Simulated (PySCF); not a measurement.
**SiN2H5Cl (SMILES N[SiH](N)Cl): levels of theory compared**

We compute a comparison of 6 runs (HF/STO-3G, HF/3-21G, B2PLYP/6-31G*, B3LYP/6-31G*, wB97M-V/6-31G*, SCS-MP2/6-31G*) of SiN2H5Cl. 

Program for the calculation: PySCF 2.14.0.

9 further runs of the same task are left out: 8 that didn't finish, 1 set aside as unsound or not needed.

## (1) The molecule

The species is SiN2H5Cl (9 atoms), meant as a singlet with charge 0. As SMILES, `N[SiH](N)Cl`. The N3–H9 distance was set to 1.512 Å, away from the relaxed value. At this shape a bond of the SMILES string is far longer than usual.

Bond lengths: N1–Si2 1.699 Å, Si2–N3 1.697 Å, Si2–Cl4 2.073 Å, N1–H5 1.005 Å, N1–H6 1.006 Å, Si2–H7 1.482 Å, N3–H8 1.007 Å. Angles: N1–Si2–N3 107.9°, N1–Si2–Cl4 103.8°, N3–Si2–Cl4 116.7°, N1–Si2–H7 118.8°, N3–Si2–H7 105.8°, Cl4–Si2–H7 104.4°, Si2–N1–H5 121.2°, Si2–N1–H6 120.9°, Si2–N3–H8 120.2°, H5–N1–H6 112.8°. A long bond or contact: N3–H9 1.512 Å.

## (2) The energy at HF/STO-3G (run 1)

File job.py:

```python
from pyscf import gto, scf

mol = gto.M(
    atom=[
    ('N', (-0.038310, 1.362649, -0.558097)),
    ('Si', (0.824590, -0.099951, -0.508597)),
    ('N', (0.530790, -0.826951, 0.996503)),
    ('Cl', (0.159690, -1.124751, -2.183297)),
    ('H', (-0.326910, 1.767249, -1.432097)),
    ('H', (0.057590, 2.045049, 0.175503)),
    ('H', (2.298090, -0.064451, -0.658197)),
    ('H', (1.150090, -1.540551, 1.344703)),
    ('H', (-0.883700, -1.015500, 1.494800)),
],
    max_memory=1860,
    basis='sto-3g',
    spin=0,
    verbose=3,
)

calc0 = scf.RHF(mol)
calc0.conv_tol = 1e-10
calc0.kernel()
if not calc0.converged:
    calc0 = calc0.newton().run(calc0.mo_coeff, calc0.mo_occ)

etot = calc0.e_tot
print(f'total energy: {etot:.8f} hartree')
```

On the command line:

```
$ OMP_NUM_THREADS=1 python job.py
```

The log of the run:

```text
converged SCF energy = -850.537521478267
total energy: -850.53752148 hartree
```

Wall time 0.72 s (1 thread of Arm Neoverse V1, shared host); peak memory 0.099 GiB.

## (3) A single-point energy at HF/3-21G (run 2)

File input.py:

```python
from pyscf import gto

system = gto.M(
    atom='''
N   -0.038310   1.362649  -0.558097
Si   0.824590  -0.099951  -0.508597
N    0.530790  -0.826951   0.996503
Cl   0.159690  -1.124751  -2.183297
H   -0.326910   1.767249  -1.432097
H    0.057590   2.045049   0.175503
H    2.298090  -0.064451  -0.658197
H    1.150090  -1.540551   1.344703
H   -0.883700  -1.015500   1.494800
''',
    max_memory=1860,
    verbose=3,
    basis='3-21g',
)

mf = system.RHF()
mf.conv_tol = 1e-10
mf.kernel()
if not mf.converged:
    mf = mf.newton().run(mf.mo_coeff, mf.mo_occ)

e_tot = mf.e_tot
print(f'total energy: {e_tot:.8f} hartree')
```

On the command line:

```
$ OMP_NUM_THREADS=1 python input.py
```

The log of the run:

```text
converged SCF energy = -855.904993860757
total energy: -855.90499386 hartree
```

It took 0.92 s on 1 thread of Arm Neoverse V1, shared host; peak memory 0.12 GiB.

Runs 3 to 5 aren't shown in full; the table further down has their settings and results.

## (4) A single-point energy at SCS-MP2/6-31G(d) (spherical functions) (run 6)

File input.xyz:

```xyz
9
ClH5N2Si
N     -0.038310     1.362649    -0.558097
Si     0.824590    -0.099951    -0.508597
N      0.530790    -0.826951     0.996503
Cl     0.159690    -1.124751    -2.183297
H     -0.326910     1.767249    -1.432097
H      0.057590     2.045049     0.175503
H      2.298090    -0.064451    -0.658197
H      1.150090    -1.540551     1.344703
H     -0.883700    -1.015500     1.494800
```

File calc.py:

```python
from pyscf import gto, scf, mp

molecule = gto.M(
    atom='input.xyz',
    verbose=4,
    spin=0,
    charge=0,
    max_memory=1860,
    basis='6-31g*',
)

mf = scf.RHF(molecule)
mf.conv_tol = 1e-10
mf.kernel()
if not mf.converged:
    mf = mf.newton().run(mf.mo_coeff, mf.mo_occ)

pt = mp.MP2(mf, frozen=12).run()
energy = mf.e_tot + 1.2 * pt.e_corr_os + pt.e_corr_ss / 3
print(f'total energy: {energy:.8f} hartree')
```

On the command line:

```
$ OMP_NUM_THREADS=1 python calc.py
```

The log of the run:

```text
PySCF version 2.14.0

[... 65 lines left out ...]
converged SCF energy = -860.21652084144
[... 1 line left out ...]
******** <class 'pyscf.mp.mp2.RMP2'> ********
nocc = 13, nmo = 62
frozen orbitals 12
E(RMP2) = -860.760344006919  E_corr = -0.543823165479139
E(SCS-RMP2) = -860.751174104267  E_corr = -0.534653262826963
E_corr(same-spin) = -0.136078310478465
E_corr(oppo-spin) = -0.407744855000674
total energy: -860.75117410 hartree
```

Wall time 1.9 s (1 thread of Arm Neoverse V1, shared host); peak memory 0.16 GiB.

## (5) The series

| run | level | frozen core orbitals | integration grid | energy (Eh) | dipole moment (D) of the reference | HOMO energy (eV) | LUMO energy (eV) | wall time |
| --- | --- | --- | --- | --- | --- | --- | --- | --- |
| 1 | HF/STO-3G | – | – | -850.537521 | 2.87 | -8.71 | 7.79 | 0.72 s |
| 2 | HF/3-21G | – | – | -855.904994 | 3.25 | -11.06 | 3.17 | 0.92 s |
| 3 | B2PLYP/6-31G* (spherical functions) | 12 | 5 | -861.781643 | 2.54 | -8.83 | 0.24 | 20 s |
| 4 | B3LYP/6-31G* (spherical functions) | – | 5 | -862.217726 | 2.50 | -7.16 | -1.50 | 19 s |
| 5 | wB97M-V/6-31G* (spherical functions) | – | 5 | -862.096922 | 2.59 | -9.82 | 0.94 | 1.9 min |
| 6 | SCS-MP2/6-31G* (spherical functions) | 12 | – | -860.751174 | 2.59 | -11.14 | 2.69 | 1.9 s |

## (6) Outcome

| quantity | value |
| --- | --- |
| run 6: total energy | -860.75117 Eh |
| run 6: dipole moment (Hartree–Fock density) | 2.59 D |
| run 6: HOMO energy (Hartree–Fock orbitals) | -11.14 eV |
| run 6: LUMO energy (Hartree–Fock orbitals) | 2.69 eV |
| run 6: HOMO–LUMO gap (Hartree–Fock orbitals) | 13.83 eV |
| run 6: correlation energy (12 core orbitals frozen) | -534.7 mEh |

Over runs 1, 2, 3, 4, 5 the dipole moment (its size) runs from 2.50 D (B3LYP/6-31G*) to 3.25 D (HF/3-21G). The two ends differ in method and basis. Over runs 1, 2, 3, 4, 5 the HOMO–LUMO gap runs from 5.66 eV (B3LYP/6-31G*) to 16.50 eV (HF/STO-3G). Totals of different functionals can't be ranked against each other. In run 1 the basis is minimal, so the values are rough. All runs together took 2.6 min, the longest 1.9 min.
